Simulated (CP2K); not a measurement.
**C2H4OSi (SMILES C1=C[SiH2]O1): PM3**

Aim: the vertical electron affinity of C2H4OSi at PM3, from 2 runs. 

The results are computed with CP2K 2026.2.

3 further runs of the same task are left out: 2 that didn't finish, 1 set aside as unsound or not needed.

## (1) Starting point

C2H4OSi has 8 atoms, charge 0, and is taken as a singlet. SMILES: `C1=C[SiH2]O1`. Geometry: relaxed at GFN2-xTB.

Bond lengths: C1–C2 1.334 Å, C2–Si3 1.886 Å, C1–O4 1.379 Å, Si3–O4 1.707 Å, C1–H5 1.077 Å, C2–H6 1.071 Å, Si3–H7 1.452 Å, Si3–H8 1.452 Å. Some angles: C1–C2–Si3 85.8°, C2–C1–O4 107.6°, C2–Si3–O4 74.9°, C1–O4–Si3 91.8°, C1–C2–H6 129.5°, Si3–C2–H6 144.7°, C2–C1–H5 135.0°, O4–C1–H5 117.5°, C2–Si3–H7 118.3°, C2–Si3–H8 118.1°.

## (2) Energy and forces at PM3

File molecule.xyz:

```xyz
8

C     -0.678560     0.805690    -0.477310
C      0.209430     0.841220     0.517270
Si     0.461070    -0.995330     0.171750
O     -0.714940    -0.487280    -0.956710
H     -1.324770     1.528370    -0.946960
H      0.511990     1.664470     1.131750
H      1.663770    -1.404480    -0.531430
H     -0.128000    -1.952660     1.091640
```

File qs.inp:

```
&global
   project_name qs
   run_type ENERGY_FORCE
   print_level MEDIUM
&end global

&force_eval
   method QS
   &dft
      charge 0
      multiplicity 1
      &qs
         method PM3
         eps_default 1.0E-10
         &se
            &coulomb
               cutoff [angstrom] 50
               rc_range [angstrom] 0
            &end coulomb
            &exchange
               cutoff [angstrom] 50
               rc_range [angstrom] 0
            &end exchange
         &end se
      &end qs
      ! cluster boundary conditions
      &poisson
         periodic NONE
         poisson_solver ANALYTIC
      &end poisson
      &scf
         scf_guess ATOMIC
         eps_scf 1.0E-07
         max_scf 40
         &ot ON
            minimizer DIIS
            preconditioner FULL_SINGLE_INVERSE
         &end ot
         &outer_scf
            eps_scf 1.0E-07
            max_scf 10
         &end outer_scf
      &end scf
      ! extra output
      &print
         &moments
            periodic F
            reference COM
            max_moment 1
         &end moments
         &mo_cubes
            nlumo 3
            nhomo -1
            write_cube F
         &end mo_cubes
         &hirshfeld OFF
         &end hirshfeld
      &end print
   &end dft
   ! structure
   &subsys
      ! box in angstrom
      &cell
         abc [angstrom] 15 15.6 14.1
         periodic NONE
      &end cell
      &topology
         coord_file_name molecule.xyz
         coord_file_format XYZ
         &center_coordinates
         &end center_coordinates
      &end topology
   &end subsys
   &print
      &forces ON
      &end forces
   &end print
&end force_eval
```

Command:

```bash
$ OMP_NUM_THREADS=1 cp2k.psmp -i qs.inp -o qs.out
```

Output:

```text
CP2K| version string:                                       CP2K version 2026.2
[...]
 GLOBAL| Method name                                                        CP2K
[...]
 GLOBAL| Run type                                                   ENERGY_FORCE
[...]
                             - Atoms:                                          8
[...]
                             - Spherical basis functions:                     20
[...]
 Number of electrons:                                                         22
[...]
     1 OT DIIS     0.80E-01    0.0     0.39808988       -19.7980142276 -1.98E+01
[...]
    21 OT DIIS     0.80E-01    0.0     0.00000007       -24.3847593810 -5.90E-13
  *** SCF run converged in    21 steps ***
  Core-core repulsion energy [eV]:                           1213.27806696904281
  Core Hamiltonian energy [eV]:                             -1038.26971982943587
  Two-electron integral energy [eV]:                        -1677.10278981112015
  Electronic energy [eV]:                                   -1876.82111473499594
  Total energy [eV]:                                         -663.54304776595313
  Atomic reference energy [eV]:                               663.02490375884088
  Heat of formation [kcal/mol]:                               -11.94868560651524
[...]
 SE_DIPOLE| Moment [Debye]         -0.74892103       0.17735777      -0.76729854
 SE_DIPOLE| Derivative [a.u.]       0.00000000       0.00000000       0.00000000
 *** WARNING in qs_scf_post_se.F:140 :: Printing of MO cube files not ***
 *** implemented for Semi-Empirical method.                           ***
 ENERGY| Total FORCE_EVAL ( QS ) energy [hartree]            -24.384759380992833
 FORCES| Atomic forces [hartree/bohr]
 FORCES|   Atom     x               y               z               |f|
 FORCES|      1 -1.14908280E-02 -4.82498962E-03 -1.43335968E-02   1.89939898E-02
 FORCES|      2  1.84463777E-02 -5.94481592E-03  1.82902450E-02   2.66485037E-02
 FORCES|      3  1.15411804E-02  8.21493792E-03  1.57295220E-02   2.11684178E-02
 FORCES|      4 -3.04339201E-02  8.40425845E-03 -3.07652892E-02   4.40835352E-02
 FORCES|      5 -4.55468510E-03  4.86512969E-03 -3.37886857E-03   7.47204096E-03
 FORCES|      6  2.85900600E-03  2.31545625E-03  3.95141449E-03   5.39897484E-03
 FORCES|      7  1.20149721E-02 -4.93969101E-03  6.11615690E-04   1.30051596E-02
 FORCES|      8  1.61789704E-03 -8.09028576E-03  9.89495752E-03   1.28833419E-02
 FORCES| Sum    -1.38777878E-17 -1.44328993E-15 -3.60822483E-16
 FORCES| Total atomic force                                       1.48777394E-15
[...]
```

Wall time 1 s (1 thread of Arm Neoverse N1, shared host); peak memory 0.14 GiB.

## (3) The doublet anion, same level

molecule.xyz is that of step 2.

File job.inp:

```
&GLOBAL
 PROJECT_NAME job
 RUN_TYPE ENERGY_FORCE
 PRINT_LEVEL MEDIUM
&END GLOBAL

&FORCE_EVAL
 METHOD Quickstep
 &DFT
  CHARGE -1
  MULTIPLICITY 2
  UNRESTRICTED_KOHN_SHAM T
  &QS
   METHOD PM3
   EPS_DEFAULT 1.0E-10
   &SE
    &COULOMB
     CUTOFF [angstrom] 50
     RC_RANGE [angstrom] 0
    &END COULOMB
    &EXCHANGE
     CUTOFF [angstrom] 50
     RC_RANGE [angstrom] 0
    &END EXCHANGE
   &END SE
  &END QS
  &POISSON
   PERIODIC NONE
   POISSON_SOLVER ANALYTIC
  &END POISSON
  &SCF
   SCF_GUESS ATOMIC
   EPS_SCF 1.0E-07
   MAX_SCF 80
   &DIAGONALIZATION
    ALGORITHM STANDARD
   &END DIAGONALIZATION
   &MIXING
    METHOD DIRECT_P_MIXING
    ALPHA 0.4
   &END MIXING
  &END SCF
  &PRINT
   &MOMENTS
    PERIODIC F
    REFERENCE COM
    MAX_MOMENT 1
   &END MOMENTS
   &MO ON
    ENERGIES T
    OCCUPATION_NUMBERS T
    NDIGITS 6
    &EACH
     QS_SCF 0
    &END EACH
    ADD_LAST NUMERIC
   &END MO
   &HIRSHFELD OFF
   &END HIRSHFELD
  &END PRINT
 &END DFT
 &SUBSYS
  &CELL
   ABC 15 15.6 14.1
   PERIODIC NONE
  &END CELL
  &TOPOLOGY
   COORD_FILE_NAME molecule.xyz
   COORD_FILE_FORMAT XYZ
   &CENTER_COORDINATES
   &END CENTER_COORDINATES
  &END TOPOLOGY
 &END SUBSYS
 &PRINT
  &FORCES ON
  &END FORCES
 &END PRINT
&END FORCE_EVAL
```

Command:

```bash
$ OMP_NUM_THREADS=1 cp2k.psmp -i job.inp > job.out 2>&1
```

Output:

```text
CP2K| version string:                                       CP2K version 2026.2
[...]
 GLOBAL| Method name                                                        CP2K
[...]
 GLOBAL| Run type                                                   ENERGY_FORCE
[...]
                             - Atoms:                                          8
[...]
                             - Spherical basis functions:                     20
[...]
 Number of electrons:                                                         12
[...]
     1 P_Mix/Diag. 0.40E+00    0.0     0.39006290       -19.2338357506 -1.92E+01
[...]
    60 DIIS/Diag.  0.66E-07    0.0     0.00000010       -24.3866987771 -1.63E-13
  *** SCF run converged in    60 steps ***
  Core-core repulsion energy [eV]:                           1213.27806696904281
  Core Hamiltonian energy [eV]:                             -1059.29200165580824
  Two-electron integral energy [eV]:                        -1635.16377346138188
  Electronic energy [eV]:                                   -1876.87388838649895
  Total energy [eV]:                                         -663.59582141745625
  Atomic reference energy [eV]:                               663.02490375884088
  Heat of formation [kcal/mol]:                               -13.16567501768800
[...]
 SE_DIPOLE| Moment [Debye]          1.81185179      -1.05444199       1.63940161
 SE_DIPOLE| Derivative [a.u.]       0.00000000       0.00000000       0.00000000
 ENERGY| Total FORCE_EVAL ( QS ) energy [hartree]            -24.386698777084533
 FORCES| Atomic forces [hartree/bohr]
 FORCES|   Atom     x               y               z               |f|
 FORCES|      1 -1.48362004E-02  8.96235164E-03 -1.33748244E-02   2.18934355E-02
 FORCES|      2  1.13209823E-02  1.55557296E-02  1.78141949E-02   2.62200478E-02
 FORCES|      3  3.72354617E-02  3.47219338E-03  4.24014089E-02   5.65368483E-02
 FORCES|      4 -3.17663076E-02 -8.05508682E-04 -3.53502137E-02   4.75329859E-02
 FORCES|      5 -4.47125948E-03  3.21784878E-03 -3.85513837E-03   6.72374925E-03
 FORCES|      6  1.86098565E-03  2.06985746E-03  2.75611913E-03   3.91711247E-03
 FORCES|      7  8.79056750E-03 -1.36835967E-02 -1.28170904E-02   2.07073104E-02
 FORCES|      8 -8.13422960E-03 -1.87888755E-02  2.42554399E-03   2.06172451E-02
 FORCES| Sum    -6.59194921E-16 -9.43689571E-16  5.41233725E-16
 FORCES| Total atomic force                                       1.27201490E-15
[...]
```

It took 0.54 s on 1 thread of Arm Neoverse N1, shared host; peak memory 0.14 GiB.

## (4) Outcome

Level: PM3.

| quantity | value |
| --- | --- |
| singlet C2H4OSi: total energy | -24.38476 Eh |
| singlet C2H4OSi: dipole moment | 1.09 D |
| singlet C2H4OSi: heat of formation at this unrelaxed shape | -11.9 kcal/mol |
| singlet C2H4OSi: largest force on an atom | 2.267 eV/Å |
| doublet anion: total energy | -24.38670 Eh |
| doublet anion: HOMO energy (highest over α and β) | -0.30 eV |
| doublet anion: heat of formation at this unrelaxed shape | -13.2 kcal/mol |
| doublet anion: largest force on an atom | 2.907 eV/Å |
| vertical electron affinity (to the doublet anion) | 0.053 eV |

In words: At fixed nuclei the extra electron is bound by 0.05 eV (5.1 kJ/mol). The largest force (singlet C2H4OSi) is 2.27 eV/Å: the shape isn't a stationary point for this species at this level. A minimal valence basis can't be trusted even for the sign of an electron affinity.
